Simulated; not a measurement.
# WS2F: a trial structure relaxed, part 2 of 2

Aim: relax a trial structure of WS2F and see where it ends.

DFT PBE, scalar-relativistic, plane waves, PAW.

### 4 Relaxation on the finer mesh

The end of the coarse run is made exact in the group found at a tolerance of 0.06 Å and reduced to its primitive cell.

The input, input.yaml:

```yaml
crystal:
  lattice:
    - [3.6540502832, 0.0, 0.0]
    - [-1.8270251416, 3.164500372, 0.0]
    - [0.0, 0.0, 6.8572877227]
  atoms:
    - { symbol: W, position: [0.0, 0.0, 0.0566636651] }
    - { symbol: S, position: [0.6666666667, 0.3333333333, 0.8311681217] }
    - { symbol: S, position: [0.6666666667, 0.3333333333, 0.214183304] }
    - { symbol: F, position: [0.0, 0.0, 0.3616886492] }
basis:
  ecutwfc: 420
kpoints:
  mp_grid: { grid: [12, 12, 8] }
hamiltonian:
  xc: pbe
scf:
  occupations: { method: gaussian, width: 0.1 }
output:
  forces: true
  stress: true
  eigenvalues: true
relax:
  adjacent_minimum: "off"
  f_tol: 0.01
  max_steps: 80
  cell: { stress_tol: 0.05 }
```

Command:

```
> dft run input.yaml --threads 1 --pin off --max-ram 2560MiB --backend cpu --events-out ev --progress --plain --runs-dir out
```

The program printed:

```text
Warning: RAYON_NUM_THREADS=1 ignored (pool sized by the plan → 1); use --threads N
Engine: dft, x86_64-unknown-linux-gnu
Pseudopotentials: kind: paw
Pseudopotential: W, paw, valence charge 14, recommended cutoff 420 eV (normal), W.paw
Pseudopotential: S, paw, valence charge 6, recommended cutoff 420 eV (normal), S.paw
Pseudopotential: F, paw, valence charge 7, recommended cutoff 420 eV (normal), F.paw
Functional definition: PBE
  parameter kappa = 0.804
  parameter beta = 0.06672455060314922
  exchange = pbe_x(kappa = kappa, mu = beta*pi^2/3)
  correlation = pbe_c(beta = beta)
Crystal: 4 atoms, lattice volume = 79.292 Å³
Basis set: ecut = 420 eV, 1511 PW (Γ), exchange–correlation on 50×50×96 points (8 copies of the dense FFT grid, shifted against one another)
Bands: 21, of which v1, the nominal top of the filled ones, is band 17 counted from 1 (16 counted from 0)
Symmetry: 6 space group operations
Space group: P3m1 (ITA 156), of the structure as read, at distance tolerance 4.3e-5 Å
k-points: 131 of 1152 (time reversal used)
Non-local potential: W, projectors of the file, l = 0: 3, l = 1: 2, l = 2: 2, l = 3: 1
Non-local potential: S, projectors of the file, l = 0: 2, l = 1: 2, l = 2: 2
Non-local potential: F, projectors of the file, l = 0: 2, l = 1: 2, l = 2: 1
PAW form: soft (Blöchl's): semilocal exchange-correlation on the pseudo side does not see the compensation charge
PAW one-centre angular grid: W, 590 points (default); XC on 64 Gauss nodes
PAW one-centre angular grid: S, 110 points (default); XC on 64 Gauss nodes
PAW one-centre angular grid: F, 110 points (default); XC on 64 Gauss nodes
Initial density: superposition of atomic densities (neutral atoms: chi_scale 0, normalization atom), corrected by the library's trained network
Initial wavefunctions: pseudopotential atomic-orbital guess
Functional: x = pbe(κ = 0.804, μ = 0.2195149727645171), c = pbe(β = 0.06672455060314922)
SCF iter   1: F=—  HF=-12996.595817 eV  |F-HF|=—  |Δ(HF+E_count)|=         —  Δρ=1.40e-2  dr2=1.89e-1  ethr=1.77e-3  ⟨swp⟩=5.9  Hψ=14422  notcnv=0
preconditioner: auto → LDOS  [metal: Δε(μ)=0.009 eV  Ē_g=7.725 eV  σ=0.100 eV  W_gap=0.05  n_scr=22 (ndim 8)  ℏωp=20.0 eV  f_vac=0.176  D(μ)=1.64/eV (n_scr^D=4)  β→1.0]
SCF iter   2: F=—  HF=-12996.588229 eV  |F-HF|=—  |Δ(HF+E_count)|=   7.59e-3  Δρ=9.91e-3  dr2=9.99e-2  ethr=5.73e-4  ⟨swp⟩=2.0  Hψ=5532  notcnv=0  defer=59
SCF iter   3: F=—  HF=-12996.569406 eV  |F-HF|=—  |Δ(HF+E_count)|=   1.88e-2  Δρ=2.53e-3  dr2=1.09e-2  ethr=3.03e-4  ⟨swp⟩=2.0  Hψ=4357  notcnv=0  defer=59
SCF iter   4: F=—  HF=-12996.568006 eV  |F-HF|=—  |Δ(HF+E_count)|=   1.40e-3  Δρ=7.55e-4  dr2=3.63e-4  ethr=3.29e-5  ⟨swp⟩=2.0  Hψ=3213  notcnv=0  defer=59
SCF iter   5: F=—  HF=-12996.567915 eV  |F-HF|=—  |Δ(HF+E_count)|=   9.09e-5  Δρ=1.54e-4  dr2=2.05e-5  ethr=1.10e-6  ⟨swp⟩=2.0  Hψ=3963  notcnv=0  defer=59
SCF iter   6: F=—  HF=-12996.567987 eV  |F-HF|=—  |Δ(HF+E_count)|=   7.15e-5  Δρ=4.52e-5  dr2=1.32e-6  ethr=6.23e-8  ⟨swp⟩=2.3  Hψ=4368  notcnv=0  defer=59
SCF iter   7: F=-12996.567987 eV  HF=-12996.567987 eV  |F-HF|=1.00e-8  |Δ(HF+E_count)|=   5.24e-7  Δρ=9.81e-6  dr2=7.96e-8  ethr=3.03e-10  ⟨swp⟩=6.7  Hψ=14438  notcnv=0
SCF 1 converged in 7 iterations: F = -12996.567987 eV  dr2 = 7.96e-8
relax step   1: F+E_penalty+E_count = -12996.56798714 eV  Δ(F+E_penalty+E_count) = +0.000e0 eV  max|allowed force component| = 4.100e-2 eV/Å  Δτ_max = 0.0000 Å  P = +0.126 GPa  Ω = 79.292 Å³  (7 SCF iters, dr2 threshold 1.00e-7 eV, accepted)
Crystal: 4 atoms, lattice volume = 79.499 Å³
Initial density: handed on by an earlier stage of this run
Initial wavefunctions: those handed on with the density
iter 1 solved again at ethr=9.58e-7 eV; its pass at ethr=3.10e-3 eV (dr2=3.16e-4 eV) is discarded
SCF iter   1: F=—  HF=-12996.568046 eV  |F-HF|=—  |Δ(HF+E_count)|=         —  Δρ=6.11e-4  dr2=3.27e-4  ethr=9.58e-7  ⟨swp⟩=3.0  Hψ=15336  notcnv=0
preconditioner: auto → LDOS  [metal: Δε(μ)=0.014 eV  Ē_g=7.829 eV  σ=0.100 eV  W_gap=0.08  n_scr=22 (ndim 8)  ℏωp=20.0 eV  f_vac=0.172  D(μ)=1.59/eV (n_scr^D=4)  β→1.0]
SCF iter   2: F=—  HF=-12996.568106 eV  |F-HF|=—  |Δ(HF+E_count)|=   5.97e-5  Δρ=4.19e-4  dr2=2.73e-4  ethr=9.58e-7  ⟨swp⟩=2.0  Hψ=3995  notcnv=0
SCF iter   3: F=—  HF=-12996.568062 eV  |F-HF|=—  |Δ(HF+E_count)|=   4.37e-5  Δρ=9.62e-5  dr2=1.42e-5  ethr=8.28e-7  ⟨swp⟩=2.6  Hψ=3864  notcnv=0
SCF iter   4: F=—  HF=-12996.568060 eV  |F-HF|=—  |Δ(HF+E_count)|=   1.87e-6  Δρ=2.38e-5  dr2=4.37e-7  ethr=4.31e-8  ⟨swp⟩=2.3  Hψ=3691  notcnv=0
SCF iter   5: F=-12996.568060 eV  HF=-12996.568060 eV  |F-HF|=3.41e-9  |Δ(HF+E_count)|=   4.76e-8  Δρ=4.10e-6  dr2=7.73e-9  ethr=1.18e-9  ⟨swp⟩=5.8  Hψ=11439  notcnv=0
SCF 2 converged in 5 iterations: F = -12996.568060 eV  dr2 = 7.73e-9
relax step   2: F+E_penalty+E_count = -12996.56806039 eV  Δ(F+E_penalty+E_count) = -7.325e-5 eV  max|allowed force component| = 3.640e-2 eV/Å  Δτ_max = 0.0035 Å  P = +0.034 GPa  Ω = 79.499 Å³  energy of the carried Pulay correction = -2.174e-4 eV  (5 SCF iters, dr2 threshold 3.88e-7 eV, accepted)
Crystal: 4 atoms, lattice volume = 79.933 Å³
Basis set: ecut = 420 eV, 1535 PW (Γ), exchange–correlation on 50×50×96 points (8 copies of the dense FFT grid, shifted against one another)
iter 1 solved again at ethr=3.77e-6 eV; its pass at ethr=3.10e-3 eV (dr2=1.25e-3 eV) is discarded
SCF iter   1: F=—  HF=-12996.568003 eV  |F-HF|=—  |Δ(HF+E_count)|=         —  Δρ=1.42e-3  dr2=1.32e-3  ethr=3.77e-6  ⟨swp⟩=3.0  Hψ=15343  notcnv=0
preconditioner: auto → LDOS  [metal: Δε(μ)=0.015 eV  Ē_g=7.827 eV  σ=0.100 eV  W_gap=0.08  n_scr=22 (ndim 8)  ℏωp=19.9 eV  f_vac=0.176  D(μ)=1.58/eV (n_scr^D=4)  β→1.0]
SCF iter   2: F=—  HF=-12996.567966 eV  |F-HF|=—  |Δ(HF+E_count)|=   3.70e-5  Δρ=8.24e-4  dr2=1.07e-3  ethr=3.77e-6  ⟨swp⟩=2.0  Hψ=3994  notcnv=0
SCF iter   3: F=—  HF=-12996.567789 eV  |F-HF|=—  |Δ(HF+E_count)|=   1.77e-4  Δρ=2.21e-4  dr2=7.81e-5  ethr=3.23e-6  ⟨swp⟩=2.0  Hψ=3911  notcnv=0
SCF iter   4: F=—  HF=-12996.567845 eV  |F-HF|=—  |Δ(HF+E_count)|=   5.58e-5  Δρ=5.38e-5  dr2=2.01e-6  ethr=2.37e-7  ⟨swp⟩=2.3  Hψ=3743  notcnv=0
SCF iter   5: F=-12996.567844 eV  HF=-12996.567844 eV  |F-HF|=1.38e-9  |Δ(HF+E_count)|=   3.15e-7  Δρ=9.71e-6  dr2=5.00e-8  ethr=2.51e-10  ⟨swp⟩=5.1  Hψ=14514  notcnv=0
SCF 3 converged in 5 iterations: F = -12996.567844 eV  dr2 = 5.00e-8
relax step   3: F+E_penalty+E_count = -12996.56784439 eV  Δ(F+E_penalty+E_count) = +2.160e-4 eV  max|allowed force component| = 9.413e-3 eV/Å  Δτ_max = 0.0115 Å  P = -0.036 GPa  Ω = 79.933 Å³  energy of the carried Pulay correction = -6.742e-4 eV  (5 SCF iters, dr2 threshold 8.28e-8 eV, accepted)
Crystal: 4 atoms, lattice volume = 80.077 Å³
iter 1 solved again at ethr=5.49e-7 eV; its pass at ethr=3.10e-3 eV (dr2=1.81e-4 eV) is discarded
SCF iter   1: F=—  HF=-12996.567679 eV  |F-HF|=—  |Δ(HF+E_count)|=         —  Δρ=6.09e-4  dr2=1.89e-4  ethr=5.49e-7  ⟨swp⟩=2.9  Hψ=15039  notcnv=0
preconditioner: auto → LDOS  [metal: Δε(μ)=0.015 eV  Ē_g=7.824 eV  σ=0.100 eV  W_gap=0.08  n_scr=22 (ndim 8)  ℏωp=19.9 eV  f_vac=0.179  D(μ)=1.58/eV (n_scr^D=4)  β→1.0]
SCF iter   2: F=—  HF=-12996.567685 eV  |F-HF|=—  |Δ(HF+E_count)|=   6.13e-6  Δρ=3.43e-4  dr2=1.86e-4  ethr=5.49e-7  ⟨swp⟩=2.0  Hψ=4226  notcnv=0
SCF iter   3: F=—  HF=-12996.567653 eV  |F-HF|=—  |Δ(HF+E_count)|=   3.16e-5  Δρ=8.71e-5  dr2=1.07e-5  ethr=5.49e-7  ⟨swp⟩=2.0  Hψ=3887  notcnv=0
SCF iter   4: F=—  HF=-12996.567719 eV  |F-HF|=—  |Δ(HF+E_count)|=   6.61e-5  Δρ=2.25e-5  dr2=2.73e-7  ethr=3.23e-8  ⟨swp⟩=2.1  Hψ=3922  notcnv=0
SCF iter   5: F=—  HF=-12996.567719 eV  |F-HF|=—  |Δ(HF+E_count)|=   8.70e-7  Δρ=4.00e-6  dr2=5.55e-9  ethr=8.28e-10  ⟨swp⟩=2.1  Hψ=4102  notcnv=0
SCF iter   6: F=—  HF=-12996.567719 eV  |F-HF|=—  |Δ(HF+E_count)|=   3.42e-9  Δρ=9.20e-7  dr2=4.27e-10  ethr=1.68e-11  ⟨swp⟩=2.0  Hψ=4580  notcnv=0
SCF iter   7: F=—  HF=-12996.567719 eV  |F-HF|=—  |Δ(HF+E_count)|=  2.60e-10  Δρ=2.58e-7  dr2=4.80e-11  ethr=1.00e-12  ⟨swp⟩=6.1  Hψ=12002  notcnv=0
SCF iter   8: F=-12996.567719 eV  HF=-12996.567719 eV  |F-HF|=3.64e-12  |Δ(HF+E_count)|=  5.46e-12  Δρ=7.24e-8  dr2=3.59e-12  ethr=1.00e-12  ⟨swp⟩=5.1  Hψ=10372  notcnv=0
SCF 4 converged in 8 iterations: F = -12996.567719 eV  dr2 = 3.59e-12
relax step   4: F+E_penalty+E_count = -12996.56771858 eV  Δ(F+E_penalty+E_count) = +1.258e-4 eV  max|allowed force component| = 4.048e-3 eV/Å  Δτ_max = 0.0042 Å  P = -0.002 GPa  Ω = 80.077 Å³  energy of the carried Pulay correction = -8.242e-4 eV  (8 SCF iters, accepted)
Initial wavefunctions: pseudopotential atomic-orbital guess (no wavefunctions were taken with the density)
iter 1 solved again at ethr=3.94e-7 eV; its pass at ethr=3.10e-3 eV (dr2=1.30e-4 eV) is discarded
SCF iter   1: F=—  HF=-12996.568264 eV  |F-HF|=—  |Δ(HF+E_count)|=         —  Δρ=1.02e-4  dr2=6.31e-7  ethr=3.94e-7  ⟨swp⟩=3.0  Hψ=22122  notcnv=0
preconditioner: auto → LDOS  [metal: Δε(μ)=0.015 eV  Ē_g=7.822 eV  σ=0.100 eV  W_gap=0.08  n_scr=22 (ndim 8)  ℏωp=19.9 eV  f_vac=0.179  D(μ)=1.59/eV (n_scr^D=4)  β→1.0]
SCF iter   2: F=—  HF=-12996.568539 eV  |F-HF|=—  |Δ(HF+E_count)|=   2.75e-4  Δρ=2.71e-5  dr2=3.10e-7  ethr=1.91e-9  ⟨swp⟩=3.2  Hψ=5742  notcnv=0
SCF iter   3: F=—  HF=-12996.568539 eV  |F-HF|=—  |Δ(HF+E_count)|=   2.35e-7  Δρ=7.43e-6  dr2=2.36e-8  ethr=9.40e-10  ⟨swp⟩=2.0  Hψ=4210  notcnv=0
SCF iter   4: F=—  HF=-12996.568539 eV  |F-HF|=—  |Δ(HF+E_count)|=   1.69e-7  Δρ=1.24e-6  dr2=1.24e-9  ethr=7.16e-11  ⟨swp⟩=2.0  Hψ=4354  notcnv=0
SCF iter   5: F=—  HF=-12996.568539 eV  |F-HF|=—  |Δ(HF+E_count)|=   6.42e-9  Δρ=3.78e-7  dr2=1.43e-10  ethr=3.77e-12  ⟨swp⟩=2.0  Hψ=3922  notcnv=0
SCF iter   6: F=-12996.568539 eV  HF=-12996.568539 eV  |F-HF|=4.73e-11  |Δ(HF+E_count)|=  4.27e-10  Δρ=1.22e-7  dr2=1.36e-11  ethr=1.00e-12  ⟨swp⟩=5.7  Hψ=11751  notcnv=0
SCF 5 converged in 6 iterations: F = -12996.568539 eV  dr2 = 1.36e-11
relax step   5: F+E_penalty+E_count = -12996.56853916 eV  Δ(F+E_penalty+E_count) = -8.206e-4 eV  max|allowed force component| = 3.854e-3 eV/Å  Δτ_max = 0.0000 Å  P = +0.018 GPa  Ω = 80.077 Å³  stress off target by 2.63e-2 GPa  SCF on the basis re-selected at this cell (its energy is not comparable with the rows above)  (6 SCF iters)
basis re-selected at this cell: Δ(F+E_penalty+E_count) = -8.206e-4 eV, ΔP = +0.020 GPa vs the last step (what re-selecting the basis moved, of the pressure what is left beyond the Pulay correction that the steps carried, after the strain that the cell walked since its last selection, with what the two solves' SCF thresholds leave and, on support functions, any second-order correction that the steps lacked; it is no measure of the basis error at this ecutwfc). This SCF's stress stands 2.63e-2 GPa from its target on what of the cell is left free (relax.cell.stress_tol is 5.00e-2 GPa) and its largest allowed force component is 3.85e-3 eV/Å (relax.f_tol is 1.00e-2 eV/Å): within both
SCF converged after 6 iterations
Free energy (F): -12996.568539 eV
Harris-Foulkes:  -12996.568539 eV  (|F-HF|=4.73e-11)
Internal energy: -12996.560611 eV  (E = F + TS)
E sigma→0 (E₀):  -12996.564575 eV
Entropy (-TS):   -0.007928 eV (-1.982 meV/atom)
Fermi energy:    7.128895 eV
--- Per-component energies (eV) ---
  E_band       = -330.837122
  E_kinetic    = 866.762341
  E_local      = -3004.764027  (includes V_loc(G=0)·N_el)
  E_nonlocal   = 132.169427
  E_hartree    = 1194.151979
  E_xc         = -538.618018
  E_vxc        = -512.880126  (∫ρ·V_xc dr)
  E_paw        = -9963.013987  (= ΣΔE_a)
  E_vpaw       = -200.430654  (= ΣTr[D̂ρ^β])
  E_aug_tail   = 0.001989  (compensation charges beyond the density's cutoff)
  E_ewald      = -1683.250315
  E_smearing   = -0.007928  (= −TS)
  E_closure    = 0.000000  (closes the sum)
  Σ components = -12996.568539   (vs F -12996.568539, Δ=0.00e0)
--- Forces (eV/Å), atoms counted from 1 ---
  atom   1  W      0.00000000     0.00000000     0.00385456
  atom   2  S     -0.00000000     0.00000000     0.00276382
  atom   3  S      0.00000000    -0.00000000    -0.00279632
  atom   4  F      0.00000000     0.00000000    -0.00381814
  max |Σ_I F_I| component: 3.92e-6 eV/Å
--- Stress (GPa, compression-positive) ---
        0.026339       0.000000       0.000000
        0.000000       0.026339       0.000000
        0.000000       0.000000       0.000997
  P = ⅓ Tr σ = 0.0179 GPa (0.179 kbar)
--- Band table (eV; the first three rows and the last of 131) ---
  k-point 0: bands = ["-67.9667", "-32.3273", "-32.1143", "-32.1143", "-16.4712", "-7.9574", "-5.4609", "0.9287", "1.1220", "1.1220", "2.0911", "2.6664", "2.6664", "4.7625", "4.7625", "6.6054", "8.2563", "8.2563", "9.0677", "9.6772", "10.0104"]
  k-point 1: bands = ["-67.9667", "-32.3273", "-32.1143", "-32.1143", "-16.4711", "-7.9579", "-5.4615", "0.9019", "1.1221", "1.1221", "2.1525", "2.6652", "2.6652", "4.7651", "4.7651", "6.5198", "8.2532", "8.2532", "9.0770", "9.6925", "10.0114"]
  k-point 2: bands = ["-67.9667", "-32.3273", "-32.1143", "-32.1143", "-16.4710", "-7.9590", "-5.4630", "0.8448", "1.1223", "1.1223", "2.2980", "2.6623", "2.6623", "4.7715", "4.7715", "6.3149", "8.2456", "8.2456", "9.0993", "9.7263", "10.0138"]
  k-point 130: bands = ["-67.9643", "-32.3126", "-32.1818", "-32.1639", "-16.3443", "-7.1218", "-5.4419", "-0.1203", "0.3173", "1.3514", "2.3960", "2.7069", "3.9555", "3.9859", "4.3384", "5.6675", "5.9347", "8.8054", "9.0874", "10.1164", "10.1703"]
--- Relaxed structure (4 steps of the walk, 4 accepted, 1 SCFs on fresh bases) ---
  F+E_penalty+E_count = -12996.56853916 eV   max|allowed force component| = 3.854e-3 eV/Å   (the final SCF, on the basis selected at the relaxed cell)
  cell:  # Å, volume = 80.0768 Å³
    - [3.6504871293374026, -1.3186318287167503e-19, 4.417494644342499e-18]
    - [-1.8252435646687013, 3.1614145901943203, -2.2087473221712615e-18]
    - [8.289987668973367e-18, -3.279021270944489e-32, 6.938644002588252]
  atoms:
    - { symbol: W, position: [-2.7685613869553498e-17, 7.607559322165343e-34, 0.0569994588102926] }
    - { symbol: S, position: [0.6666666666666666, 0.3333333333333333, 0.8339623798930701] }
    - { symbol: S, position: [0.6666666666666666, 0.3333333333333333, 0.21327346751455387] }
    - { symbol: F, position: [-2.8218151722744366e-17, 2.5865701695362175e-33, 0.35946843378208343] }
```

Run time: 2.3 min. Hardware: 1 thread of Intel Xeon at 2.70GHz, shared host; peak memory 0.56 GiB.

The steps of the relaxation:

| step | E - E(step 1) (eV/cell) | largest force component (eV/Å) | pressure (GPa) | volume (Å³) |
| --- | --- | --- | --- | --- |
| 1 | 0.0000 | 0.0410 | 0.13 | 79.29 |
| 2 | -0.0001 | 0.0364 | 0.03 | 79.50 |
| 3 | 0.0001 | 0.0094 | -0.04 | 79.93 |
| 4 | 0.0003 | 0.0040 | 0.00 | 80.08 |
| 5 | -0.0006 | 0.0039 | 0.02 | 80.08 |

Step 1 is the start. Step 5 repeats the geometry before it on a plane-wave basis chosen anew for that cell, so its energy need not be comparable with the rows above.

|  | before | after | change |
| --- | --- | --- | --- |
| a (Å) | 3.654 | 3.650 | -0.1 % |
| b (Å) | 3.654 | 3.650 | -0.1 % |
| c (Å) | 6.857 | 6.939 | +1.2 % |
| volume (Å³/atom) | 19.82 | 20.02 | +1.0 % |
| shortest distance (Å) | 2.092 | 2.099 | +0.3 % |
| space group (0.01 Å) | P3m1 | P3m1 | same |

Forces and stress were held to the start's 6 operations: a distortion of lower symmetry was not tested.

### 5 What came out

This closing draws on all 2 parts. Changes of volume or cell count from the first structure of part 1.

```
                                                              quantity                                                                       value
                                symmetry at the end (tolerance 0.05 Å)                                                  space group P3m1 (No. 156)
                                                     conventional cell  a = 3.650 Å, b = 3.650 Å, c = 6.939 Å, α = 90.00°, β = 90.00°, γ = 120.00°
                                                                volume                                                               20.02 Å³/atom
energy over the elements (uncorrected; H, N, O, F and Cl as molecules)                                                               -0.51 eV/atom
                                                       gap on the mesh                                                                none (metal)
```

In words: The space group P3m1 (No. 156) is kept, and the volume per atom shrinks by 1.5 % from the first guess. It lies below the elements, which doesn't yet make it stable: competing phases were not computed in this session. No finished test with a distortion of lower symmetry is shown, so the end may be a saddle point. The runs treat W without spin-orbit coupling. Some metallic runs here have no spin polarisation while others do; where cell and settings agree, the difference is what magnetism gains. Layers here are held mostly by dispersion, which this level lacks, so their spacing and the stiffness across them are unreliable there. Other magnetic orders were not searched.
